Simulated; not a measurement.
# B2Se: one candidate structure, part 2 of 3

Aim: relax B2Se from this start, MoSi2 (C11b) type (I4/mmm, No. 139), and see where it ends.

DFT PBE, scalar-relativistic, plane waves, PAW. Earlier steps stand in the parts before.

## Step 4: Full relaxation

input.yaml reads:

```yaml
crystal:
  lattice:
    - [-1.3285242293, 1.3285242293, 4.813894643]
    - [1.3285242293, -1.3285242293, 4.813894643]
    - [1.3285242293, 1.3285242293, -4.813894643]
  atoms:
    - { symbol: B, position: [0.7702027782, 0.7702027782, 0.0] }
    - { symbol: B, position: [0.2297972218, 0.2297972218, 0.0] }
    - { symbol: Se, position: [0.0, 0.0, 0.0] }
basis:
  ecutwfc: 420
kpoints:
  mp_grid: { grid: [24, 24, 24] }
hamiltonian:
  xc: pbe
scf:
  occupations: { method: gaussian, width: 0.1 }
output:
  forces: true
  stress: true
  eigenvalues: true
relax:
  adjacent_minimum: "off"
  f_tol: 0.01
  max_steps: 80
  cell: { stress_tol: 0.05 }
```

The run is started by

```bash
> dft run input.yaml --threads 1 --pin off --max-ram 2560MiB --backend cpu --events-out ev --progress --plain --runs-dir out
```

The log of the run:

```text
Warning: RAYON_NUM_THREADS=1 ignored (pool sized by the plan → 1); use --threads N
basis.fft_grid_basis auto: the FFT boxes are laid along the combinations [[1, 0, 1], [0, 1, 1], [0, 0, 1]] of the cell's own vectors, 2.657, 2.657 and 5.168 Å long. The dense box has 18×18×36 points. Along the cell's own vectors, as sized, it would have 36×36×36, 4.00 times as many. Of the 16 symmetry operations that the crystal satisfies within crystal.symmetry.tolerance (time reversal apart; of a slab, those that keep its plane) the dense box along the cell's own vectors carries 16, and the one as laid loses 12 of those. basis.fft_grid_basis: typed keeps the cell's own vectors: state it where this run's energies or levels are differenced outside the engine with another run's, or held beside a run that keeps those vectors.
Engine: dft, aarch64-unknown-linux-gnu
Pseudopotentials: kind: paw
Pseudopotential: B, paw, valence charge 3, recommended cutoff 420 eV (normal), B.paw
Pseudopotential: Se, paw, valence charge 16, recommended cutoff 420 eV (normal), Se.paw
Functional definition: PBE
  parameter kappa = 0.804
  parameter beta = 0.06672455060314922
  exchange = pbe_x(kappa = kappa, mu = beta*pi^2/3)
  correlation = pbe_c(beta = beta)
Crystal: 3 atoms, lattice volume = 33.986 Å³
Basis set: ecut = 420 eV, 677 PW (Γ), FFT grids on a1+a3, a2+a3, a3, exchange–correlation on 36×36×72 points (8 copies of the dense FFT grid, shifted against one another)
Bands: 15, of which v1, the nominal top of the filled ones, is band 11 counted from 1 (10 counted from 0)
Symmetry: 16 space group operations
Space group: I4/mmm (ITA 139), of the structure as read, at distance tolerance 3.2e-5 Å
k-points: 1063 of 13824
Non-local potential: B, projectors of the file, l = 0: 2, l = 1: 2, l = 2: 1
Non-local potential: Se, projectors of the file, l = 0: 2, l = 1: 2, l = 2: 3, l = 3: 1
PAW form: soft (Blöchl's): semilocal exchange-correlation on the pseudo side does not see the compensation charge
PAW one-centre angular grid: B, 110 points (default); XC on 64 Gauss nodes
PAW one-centre angular grid: Se, 590 points (default); XC on 64 Gauss nodes
Initial density: superposition of atomic densities (neutral atoms: chi_scale 0, normalization atom), corrected by the library's trained network
Initial wavefunctions: pseudopotential atomic-orbital guess
Functional: x = pbe(κ = 0.804, μ = 0.2195149727645171), c = pbe(β = 0.06672455060314922)
SCF iter   1: F=—  HF=-5777.985968 eV  |F-HF|=—  |Δ(HF+E_count)|=         —  Δρ=1.07e-2  dr2=1.36e-1  ethr=1.77e-3  ⟨swp⟩=5.0  Hψ=76504  notcnv=0
preconditioner: auto → Kerker (q_TF=auto, 2.538 Å⁻¹)  [metal: Δε(μ)=0.001 eV  Ē_g=10.754 eV  σ=0.100 eV  W_gap=0.01  n_scr=10 (ndim 8)  ℏωp=22.1 eV  f_vac=0.000  D(μ)=1.11/eV (n_scr^D=2)]
SCF iter   2: F=—  HF=-5777.965950 eV  |F-HF|=—  |Δ(HF+E_count)|=   2.00e-2  Δρ=4.70e-3  dr2=2.66e-2  ethr=6.20e-4  ⟨swp⟩=1.3  Hψ=24737  notcnv=0  defer=3
SCF iter   3: F=—  HF=-5777.960924 eV  |F-HF|=—  |Δ(HF+E_count)|=   5.03e-3  Δρ=1.32e-3  dr2=8.85e-4  ethr=1.21e-4  ⟨swp⟩=1.4  Hψ=16564  notcnv=0  defer=4
SCF iter   4: F=—  HF=-5777.960750 eV  |F-HF|=—  |Δ(HF+E_count)|=   1.74e-4  Δρ=6.31e-4  dr2=9.56e-5  ethr=4.02e-6  ⟨swp⟩=2.5  Hψ=26767  notcnv=0  defer=4
SCF iter   5: F=—  HF=-5777.960726 eV  |F-HF|=—  |Δ(HF+E_count)|=   2.43e-5  Δρ=1.30e-4  dr2=6.07e-6  ethr=4.35e-7  ⟨swp⟩=2.3  Hψ=27597  notcnv=0  defer=38
SCF iter   6: F=—  HF=-5777.960727 eV  |F-HF|=—  |Δ(HF+E_count)|=   7.83e-7  Δρ=2.50e-5  dr2=2.87e-7  ethr=2.76e-8  ⟨swp⟩=2.1  Hψ=26914  notcnv=0  defer=39
SCF iter   7: F=-5777.960726 eV  HF=-5777.960726 eV  |F-HF|=4.15e-9  |Δ(HF+E_count)|=   7.76e-8  Δρ=7.13e-6  dr2=2.41e-8  ethr=4.55e-10  ⟨swp⟩=5.8  Hψ=74489  notcnv=0
SCF 1 converged in 7 iterations: F = -5777.960726 eV  dr2 = 2.41e-8
relax step   1: F+E_penalty+E_count = -5777.96072646 eV  Δ(F+E_penalty+E_count) = +0.000e0 eV  max|allowed force component| = 3.821e-2 eV/Å  Δτ_max = 0.0000 Å  P = +0.080 GPa  Ω = 33.986 Å³  (7 SCF iters, dr2 threshold 1.00e-7 eV, accepted)
Crystal: 3 atoms, lattice volume = 33.981 Å³
Initial density: handed on by an earlier stage of this run
Initial wavefunctions: those handed on with the density
iter 1 solved again at ethr=3.72e-7 eV; its pass at ethr=3.10e-3 eV (dr2=8.19e-5 eV) is discarded
SCF iter   1: F=—  HF=-5777.962276 eV  |F-HF|=—  |Δ(HF+E_count)|=         —  Δρ=3.60e-4  dr2=8.16e-5  ethr=3.72e-7  ⟨swp⟩=2.0  Hψ=100006  notcnv=0
preconditioner: auto → Kerker (q_TF=auto, 2.538 Å⁻¹)  [metal: Δε(μ)=0.002 eV  Ē_g=10.787 eV  σ=0.100 eV  W_gap=0.01  n_scr=10 (ndim 8)  ℏωp=22.1 eV  f_vac=0.000  D(μ)=1.25/eV (n_scr^D=10)]
SCF iter   2: F=—  HF=-5777.962242 eV  |F-HF|=—  |Δ(HF+E_count)|=   3.39e-5  Δρ=1.75e-4  dr2=1.31e-5  ethr=3.71e-7  ⟨swp⟩=1.0  Hψ=15967  notcnv=0
SCF iter   3: F=—  HF=-5777.962241 eV  |F-HF|=—  |Δ(HF+E_count)|=   3.81e-7  Δρ=5.66e-5  dr2=1.12e-6  ethr=5.98e-8  ⟨swp⟩=2.6  Hψ=27252  notcnv=0
SCF iter   4: F=-5777.962241 eV  HF=-5777.962241 eV  |F-HF|=1.11e-8  |Δ(HF+E_count)|=   1.13e-7  Δρ=2.15e-5  dr2=8.60e-8  ethr=1.36e-9  ⟨swp⟩=5.0  Hψ=77185  notcnv=0
SCF 2 converged in 4 iterations: F = -5777.962241 eV  dr2 = 8.60e-8
relax step   2: F+E_penalty+E_count = -5777.96224133 eV  Δ(F+E_penalty+E_count) = -1.515e-3 eV  max|allowed force component| = 5.436e-2 eV/Å  Δτ_max = 0.0031 Å  P = -0.007 GPa  Ω = 33.981 Å³  energy of the carried Pulay correction = +3.810e-6 eV  (4 SCF iters, dr2 threshold 3.00e-7 eV, accepted)
Crystal: 3 atoms, lattice volume = 33.916 Å³
Basis set: ecut = 420 eV, 675 PW (Γ), FFT grids on a1+a3, a2+a3, a3, exchange–correlation on 36×36×72 points (8 copies of the dense FFT grid, shifted against one another)
iter 1 solved again at ethr=4.64e-7 eV; its pass at ethr=3.10e-3 eV (dr2=1.02e-4 eV) is discarded
SCF iter   1: F=—  HF=-5777.963260 eV  |F-HF|=—  |Δ(HF+E_count)|=         —  Δρ=5.26e-4  dr2=1.28e-4  ethr=4.64e-7  ⟨swp⟩=2.0  Hψ=101190  notcnv=0
preconditioner: auto → Kerker (q_TF=auto, 2.538 Å⁻¹)  [metal: Δε(μ)=0.001 eV  Ē_g=10.809 eV  σ=0.100 eV  W_gap=0.00  n_scr=10 (ndim 8)  ℏωp=22.1 eV  f_vac=0.000  D(μ)=1.29/eV (n_scr^D=10)]
SCF iter   2: F=—  HF=-5777.963218 eV  |F-HF|=—  |Δ(HF+E_count)|=   4.24e-5  Δρ=2.83e-4  dr2=2.80e-5  ethr=4.64e-7  ⟨swp⟩=1.0  Hψ=15962  notcnv=0
SCF iter   3: F=—  HF=-5777.963213 eV  |F-HF|=—  |Δ(HF+E_count)|=   4.56e-6  Δρ=6.19e-5  dr2=1.40e-6  ethr=1.27e-7  ⟨swp⟩=2.1  Hψ=27525  notcnv=0
SCF iter   4: F=-5777.963213 eV  HF=-5777.963213 eV  |F-HF|=4.55e-8  |Δ(HF+E_count)|=   6.13e-7  Δρ=1.92e-5  dr2=1.11e-7  ethr=1.36e-9  ⟨swp⟩=5.1  Hψ=78253  notcnv=0
SCF 3 converged in 4 iterations: F = -5777.963213 eV  dr2 = 1.11e-7
relax step   3: F+E_penalty+E_count = -5777.96321265 eV  Δ(F+E_penalty+E_count) = -9.713e-4 eV  max|allowed force component| = 3.775e-3 eV/Å  Δτ_max = 0.0026 Å  P = +0.055 GPa  Ω = 33.916 Å³  energy of the carried Pulay correction = +5.203e-5 eV  (4 SCF iters, dr2 threshold 3.00e-7 eV, accepted)
Crystal: 3 atoms, lattice volume = 33.941 Å³
iter 1 solved again at ethr=1.59e-7 eV; its pass at ethr=3.10e-3 eV (dr2=3.50e-5 eV) is discarded
SCF iter   1: F=—  HF=-5777.963233 eV  |F-HF|=—  |Δ(HF+E_count)|=         —  Δρ=1.68e-4  dr2=3.50e-5  ethr=1.59e-7  ⟨swp⟩=1.6  Hψ=87271  notcnv=0
preconditioner: auto → Kerker (q_TF=auto, 2.538 Å⁻¹)  [metal: Δε(μ)=0.001 eV  Ē_g=10.806 eV  σ=0.100 eV  W_gap=0.01  n_scr=10 (ndim 8)  ℏωp=22.1 eV  f_vac=0.000  D(μ)=1.29/eV (n_scr^D=10)]
SCF iter   2: F=—  HF=-5777.963200 eV  |F-HF|=—  |Δ(HF+E_count)|=   3.26e-5  Δρ=6.60e-5  dr2=5.94e-6  ethr=1.59e-7  ⟨swp⟩=1.0  Hψ=15945  notcnv=0
SCF iter   3: F=—  HF=-5777.963199 eV  |F-HF|=—  |Δ(HF+E_count)|=   1.23e-6  Δρ=2.06e-5  dr2=3.02e-7  ethr=2.70e-8  ⟨swp⟩=1.2  Hψ=17808  notcnv=0
SCF iter   4: F=—  HF=-5777.963199 eV  |F-HF|=—  |Δ(HF+E_count)|=   5.46e-8  Δρ=1.13e-5  dr2=4.26e-8  ethr=1.37e-9  ⟨swp⟩=2.3  Hψ=23706  notcnv=0
SCF iter   5: F=-5777.963199 eV  HF=-5777.963199 eV  |F-HF|=3.81e-10  |Δ(HF+E_count)|=   4.02e-9  Δρ=2.85e-6  dr2=2.59e-9  ethr=9.24e-11  ⟨swp⟩=4.0  Hψ=54010  notcnv=0
SCF 4 converged in 5 iterations: F = -5777.963199 eV  dr2 = 2.59e-9
relax step   4: F+E_penalty+E_count = -5777.96319881 eV  Δ(F+E_penalty+E_count) = +1.384e-5 eV  max|allowed force component| = 1.302e-3 eV/Å  Δτ_max = 0.0002 Å  P = -0.048 GPa  Ω = 33.941 Å³  energy of the carried Pulay correction = +3.354e-5 eV  (5 SCF iters, dr2 threshold 2.03e-8 eV, accepted)
Crystal: 3 atoms, lattice volume = 33.927 Å³
iter 1 solved again at ethr=4.19e-8 eV; its pass at ethr=3.10e-3 eV (dr2=9.22e-6 eV) is discarded
SCF iter   1: F=—  HF=-5777.963240 eV  |F-HF|=—  |Δ(HF+E_count)|=         —  Δρ=8.46e-5  dr2=9.21e-6  ethr=4.19e-8  ⟨swp⟩=1.3  Hψ=85607  notcnv=0
preconditioner: auto → Kerker (q_TF=auto, 2.538 Å⁻¹)  [metal: Δε(μ)=0.003 eV  Ē_g=10.808 eV  σ=0.100 eV  W_gap=0.02  n_scr=10 (ndim 8)  ℏωp=22.1 eV  f_vac=0.000  D(μ)=1.29/eV (n_scr^D=10)]
SCF iter   2: F=—  HF=-5777.963211 eV  |F-HF|=—  |Δ(HF+E_count)|=   2.89e-5  Δρ=3.27e-5  dr2=1.57e-6  ethr=4.19e-8  ⟨swp⟩=1.0  Hψ=15945  notcnv=0
SCF iter   3: F=—  HF=-5777.963211 eV  |F-HF|=—  |Δ(HF+E_count)|=   5.33e-8  Δρ=1.01e-5  dr2=6.43e-8  ethr=7.15e-9  ⟨swp⟩=1.1  Hψ=16803  notcnv=0
SCF iter   4: F=—  HF=-5777.963211 eV  |F-HF|=—  |Δ(HF+E_count)|=   9.97e-9  Δρ=4.78e-6  dr2=7.72e-9  ethr=3.00e-11  ⟨swp⟩=4.0  Hψ=55372  notcnv=0
SCF iter   5: F=-5777.963211 eV  HF=-5777.963211 eV  |F-HF|=8.46e-11  |Δ(HF+E_count)|=   1.23e-9  Δρ=1.37e-6  dr2=5.85e-10  ethr=3.00e-11  ⟨swp⟩=4.0  Hψ=52701  notcnv=0
SCF 5 converged in 5 iterations: F = -5777.963211 eV  dr2 = 5.85e-10
relax step   5: F+E_penalty+E_count = -5777.96321109 eV  Δ(F+E_penalty+E_count) = -1.229e-5 eV  max|allowed force component| = 2.342e-4 eV/Å  Δτ_max = 0.0001 Å  P = +0.002 GPa  Ω = 33.927 Å³  energy of the carried Pulay correction = +4.382e-5 eV  (5 SCF iters, dr2 threshold 6.59e-9 eV, accepted)
Initial wavefunctions: pseudopotential atomic-orbital guess (no wavefunctions were taken with the density)
iter 1 solved again at ethr=3.86e-8 eV; its pass at ethr=3.10e-3 eV (dr2=8.49e-6 eV) is discarded
SCF iter   1: F=—  HF=-5777.962980 eV  |F-HF|=—  |Δ(HF+E_count)|=         —  Δρ=3.49e-4  dr2=8.67e-7  ethr=3.86e-8  ⟨swp⟩=2.8  Hψ=119218  notcnv=0
preconditioner: auto → Kerker (q_TF=auto, 2.538 Å⁻¹)  [metal: Δε(μ)=0.003 eV  Ē_g=10.808 eV  σ=0.100 eV  W_gap=0.01  n_scr=10 (ndim 8)  ℏωp=22.1 eV  f_vac=0.000  D(μ)=1.29/eV (n_scr^D=10)]
SCF iter   2: F=—  HF=-5777.963102 eV  |F-HF|=—  |Δ(HF+E_count)|=   1.23e-4  Δρ=1.77e-4  dr2=2.23e-7  ethr=3.94e-9  ⟨swp⟩=1.0  Hψ=15962  notcnv=0
SCF iter   3: F=—  HF=-5777.963154 eV  |F-HF|=—  |Δ(HF+E_count)|=   5.18e-5  Δρ=7.81e-7  dr2=9.54e-11  ethr=1.01e-9  ⟨swp⟩=1.0  Hψ=15945  notcnv=0
SCF iter   4: F=—  HF=-5777.963154 eV  |F-HF|=—  |Δ(HF+E_count)|=  6.37e-12  Δρ=4.62e-7  dr2=4.50e-11  ethr=1.00e-12  ⟨swp⟩=5.9  Hψ=72239  notcnv=0
SCF iter   5: F=-5777.963154 eV  HF=-5777.963154 eV  |F-HF|=5.46e-12  |Δ(HF+E_count)|=  3.82e-11  Δρ=2.04e-7  dr2=9.66e-12  ethr=1.00e-12  ⟨swp⟩=4.9  Hψ=58556  notcnv=0
SCF 6 converged in 5 iterations: F = -5777.963154 eV  dr2 = 9.66e-12
relax step   6: F+E_penalty+E_count = -5777.96315422 eV  Δ(F+E_penalty+E_count) = +5.687e-5 eV  max|allowed force component| = 2.486e-4 eV/Å  Δτ_max = 0.0000 Å  P = +0.000 GPa  Ω = 33.927 Å³  stress off target by 2.15e-4 GPa  SCF on the basis re-selected at this cell (its energy is not comparable with the rows above)  (5 SCF iters)
basis re-selected at this cell: Δ(F+E_penalty+E_count) = +5.687e-5 eV, ΔP = -0.002 GPa vs the last step (what re-selecting the basis moved, of the pressure what is left beyond the Pulay correction that the steps carried, after the strain that the cell walked since its last selection, with what the two solves' SCF thresholds leave and, on support functions, any second-order correction that the steps lacked; it is no measure of the basis error at this ecutwfc). This SCF's stress stands 2.15e-4 GPa from its target on what of the cell is left free (relax.cell.stress_tol is 5.00e-2 GPa) and its largest allowed force component is 2.49e-4 eV/Å (relax.f_tol is 1.00e-2 eV/Å): within both
SCF converged after 5 iterations
Free energy (F): -5777.963154 eV
Harris-Foulkes:  -5777.963154 eV  (|F-HF|=5.46e-12)
Internal energy: -5777.956699 eV  (E = F + TS)
E sigma→0 (E₀):  -5777.959927 eV
Entropy (-TS):   -0.006455 eV (-2.152 meV/atom)
Fermi energy:    11.579539 eV
--- Per-component energies (eV) ---
  E_band       = -317.942267
  E_kinetic    = 208.017963
  E_local      = -2445.674245  (includes V_loc(G=0)·N_el)
  E_nonlocal   = -569.060756
  E_hartree    = 1224.639078
  E_xc         = -166.626128
  E_vxc        = -172.255854  (∫ρ·V_xc dr)
  E_paw        = -2069.312023  (= ΣΔE_a)
  E_vpaw       = 211.753013  (= ΣTr[D̂ρ^β])
  E_aug_tail   = -0.000574  (compensation charges beyond the density's cutoff)
  E_ewald      = -1959.940016
  E_smearing   = -0.006455  (= −TS)
  E_closure    = 0.000000  (closes the sum)
  Σ components = -5777.963154   (vs F -5777.963154, Δ=0.00e0)
--- Forces (eV/Å), atoms counted from 1 ---
  atom   1  B      0.00000000     0.00000000    -0.00024859
  atom   2  B     -0.00000000     0.00000000     0.00024859
  atom   3  Se     0.00000000     0.00000000     0.00000000
  max |Σ_I F_I| component: 3.47e-18 eV/Å
--- Stress (GPa, compression-positive) ---
        0.000179      -0.000000      -0.000000
       -0.000000       0.000179       0.000000
       -0.000000       0.000000       0.000215
  P = ⅓ Tr σ = 0.0002 GPa (0.002 kbar)
--- Band table (eV; the first three rows and the last of 1063) ---
  k-point 0: bands = ["-37.5495", "-37.5038", "-37.5019", "-37.4874", "-37.4874", "-5.8366", "0.3775", "2.6628", "11.8015", "11.8015", "13.7950", "13.7950", "16.1797", "16.6089", "19.9431"]
  k-point 1: bands = ["-37.5483", "-37.5033", "-37.5023", "-37.4876", "-37.4876", "-5.7756", "0.4308", "2.7212", "11.5908", "11.6864", "13.3922", "13.4196", "16.2940", "16.8533", "20.4429"]
  k-point 2: bands = ["-37.5448", "-37.5035", "-37.5020", "-37.4882", "-37.4882", "-5.5932", "0.5904", "2.8949", "11.0343", "11.3835", "12.5163", "12.5408", "16.5983", "17.2416", "20.8717"]
  k-point 1062: bands = ["-37.5495", "-37.5037", "-37.5019", "-37.4874", "-37.4874", "-5.4756", "-1.7749", "8.1135", "9.0177", "11.3180", "11.3180", "14.8016", "14.8016", "18.1993", "19.2361"]
--- Relaxed structure (5 steps of the walk, 5 accepted, 1 SCFs on fresh bases) ---
  F+E_penalty+E_count = -5777.96315422 eV   max|allowed force component| = 2.486e-4 eV/Å   (the final SCF, on the basis selected at the relaxed cell)
  cell:  # Å, volume = 33.9274 Å³
    - [-1.3344057148058046, 1.3344057148058046, 4.76337166340399]
    - [1.3344057148058046, -1.3344057148058046, 4.76337166340399]
    - [1.3344057148058046, 1.3344057148058046, -4.76337166340399]
  atoms:
    - { symbol: B, position: [0.7701717223622047, 0.7701717223622047, 5.685120905848797e-34] }
    - { symbol: B, position: [0.22982827763779556, 0.22982827763779556, 1.9366474908873106e-34] }
    - { symbol: Se, position: [2.932597581482148e-20, 2.932597581482147e-20, -9.768325896409045e-36] }
```

It took 2.6 min on 1 thread of Arm Neoverse V2, shared host; peak memory 0.76 GiB.

The steps of the relaxation:

| step | energy from step 1 (eV/cell) | largest force component (eV/Å) | pressure (GPa) | volume (Å³) |
| --- | --- | --- | --- | --- |
| 1 | 0.0000 | 0.0382 | 0.08 | 33.99 |
| 2 | -0.0015 | 0.0544 | -0.01 | 33.98 |
| 3 | -0.0025 | 0.0038 | 0.06 | 33.92 |
| 4 | -0.0025 | 0.0013 | -0.05 | 33.94 |
| 5 | -0.0025 | 0.0002 | 0.00 | 33.93 |
| 6 | -0.0024 | 0.0002 | 0.00 | 33.93 |

Step 1 is the start. Step 6 repeats the geometry before it on a plane-wave basis chosen anew for that cell, so its energy need not be comparable with the rows above.

Lengths and angles in the start's conventional setting:

|  | before | after | change |
| --- | --- | --- | --- |
| a (Å) | 2.657 | 2.669 | +0.4 % |
| b (Å) | 2.657 | 2.669 | +0.4 % |
| c (Å) | 9.628 | 9.527 | -1.0 % |
| volume (Å³/atom) | 11.33 | 11.31 | -0.2 % |
| shortest distance (Å) | 1.919 | 1.926 | +0.4 % |
| space group (0.01 Å) | I4/mmm | I4/mmm | same |

The run keeps the 16 symmetry operations of the start, so it could not have lowered the symmetry.

## Step 5: Changed: mp_grid.shift [0.5, 0.5, 0.5], mixing.algorithm anderson, mixing.beta 0.2, mixing.ndim 8

input.yaml reads:

```yaml
crystal:
  lattice:
    - [-1.3344057148, 1.3344057148, 4.7633716634]
    - [1.3344057148, -1.3344057148, 4.7633716634]
    - [1.3344057148, 1.3344057148, -4.7633716634]
  atoms:
    - { symbol: B, position: [0.7701717224, 0.7701717224, 0.0] }
    - { symbol: B, position: [0.2298282776, 0.2298282776, 0.0] }
    - { symbol: Se, position: [0.0, 0.0, 0.0] }
basis:
  ecutwfc: 420
kpoints:
  mp_grid: { grid: [24, 24, 24], shift: [0.5, 0.5, 0.5] }
hamiltonian:
  xc: pbe
scf:
  occupations: { method: gaussian, width: 0.1 }
  mixing: { algorithm: anderson, beta: 0.2, ndim: 8 }
output:
  forces: true
  eigenvalues: true
  stress: true
```

The run is started by

```bash
> dft run input.yaml --threads 1 --pin off --max-ram 2560MiB --backend cpu --events-out ev --progress --plain --runs-dir out
```

The log of the run (excerpt; [...] marks lines left out):

```text
Warning: RAYON_NUM_THREADS=1 ignored (pool sized by the plan → 1); use --threads N
[...]
Pseudopotentials: kind: paw
Pseudopotential: B, paw, valence charge 3, recommended cutoff 420 eV (normal), B.paw
Pseudopotential: Se, paw, valence charge 16, recommended cutoff 420 eV (normal), Se.paw
Functional definition: PBE
[...]
Crystal: 3 atoms, lattice volume = 33.927 Å³
[...]
  atom   3  Se     0.00000000     0.00000000    -0.00000000
[...]
--- Stress (GPa, compression-positive) ---
        0.015679       0.000000      -0.000000
        0.000000       0.015679      -0.000000
        0.000000      -0.000000      -0.014763
  P = ⅓ Tr σ = 0.0055 GPa (0.055 kbar)
--- Band table (eV; the first three rows and the last of 1056) ---
  k-point 0: bands = ["-37.5486", "-37.5036", "-37.5026", "-37.4879", "-37.4879", "-5.7744", "0.4117", "2.7461", "11.5876", "11.6831", "13.3969", "13.4248", "16.1992", "16.9317", "20.4376"]
[...]
```

It took 29 s on 1 thread of Arm Neoverse V2, shared host; peak memory 0.69 GiB.

```tsv
run	ending	energy change	pressure (GPa)	gap (eV)	force (eV/Å)	cycles	time
step 4	converged	0	0.0	0.00	0.00	-	2.6 min
variant	converged	0.0 meV/atom	0.0	0.00	0.00	9	29 s
```

Changing the k-point mesh and mixing hardly moves the energy: 0.0 meV/atom.

## Step 6: Stability test: the unmoved cell on a coarse mesh

input.yaml reads:

```yaml
crystal:
  lattice:
    - [0.0, 2.6688114296, 0.0]
    - [1.3344057148, -1.3344057148, -4.7633716634]
    - [-5.3376228592, 0.0, 0.0]
  atoms:
    - { symbol: B, position: [0.2298282776, 0.4596565553, 0.6149141388] }
    - { symbol: B, position: [0.2298282776, 0.4596565553, 0.1149141388] }
    - { symbol: B, position: [0.7701717224, 0.5403434447, 0.8850858612] }
    - { symbol: B, position: [0.7701717224, 0.5403434447, 0.3850858612] }
    - { symbol: Se, position: [1.0, 1.0, 1.0] }
    - { symbol: Se, position: [0.0, 0.0, 0.5] }
basis:
  ecutwfc: 420
kpoints:
  mp_grid: { grid: [10, 10, 6] }
hamiltonian:
  xc: pbe
scf:
  occupations: { method: gaussian, width: 0.1 }
output:
  forces: true
  stress: true
  eigenvalues: true
```

The run is started by

```bash
> dft run input.yaml --threads 1 --pin off --max-ram 2560MiB --backend cpu --events-out ev --progress --plain --runs-dir out
```

The log of the run (excerpt; [...] marks lines left out):

```text
[...]
SCF converged after 7 iterations
Free energy (F): -11555.947337 eV
[...]
E sigma→0 (E₀):  -11555.942242 eV
Entropy (-TS):   -0.010190 eV (-1.698 meV/atom)
Fermi energy:    11.533712 eV
[...]
--- Forces (eV/Å), atoms counted from 1 ---
  atom   1  B     -0.01004355     0.00000000    -0.00734889
  atom   2  B     -0.01004355     0.00000000    -0.00734889
  atom   3  B      0.01004355     0.00000000     0.00734889
  atom   4  B      0.01004355     0.00000000     0.00734889
  atom   5  Se     0.00000000     0.00000000     0.00000000
  atom   6  Se     0.00000000    -0.00000000     0.00000000
[...]
--- Stress (GPa, compression-positive) ---
        0.607721       0.000000      -0.243495
        0.000000       0.387724       0.000000
       -0.243494       0.000000      -0.494166
  P = ⅓ Tr σ = 0.1671 GPa (1.671 kbar)
--- Band table (eV; the first three rows and the last of 172) ---
[...]
```

It took 15 s on 1 thread of Arm Neoverse V2, shared host; peak memory 0.49 GiB.

The cell is 2 times the relaxed one, so that distortions of longer period can show.

(Part 2 of 3 ends here.)
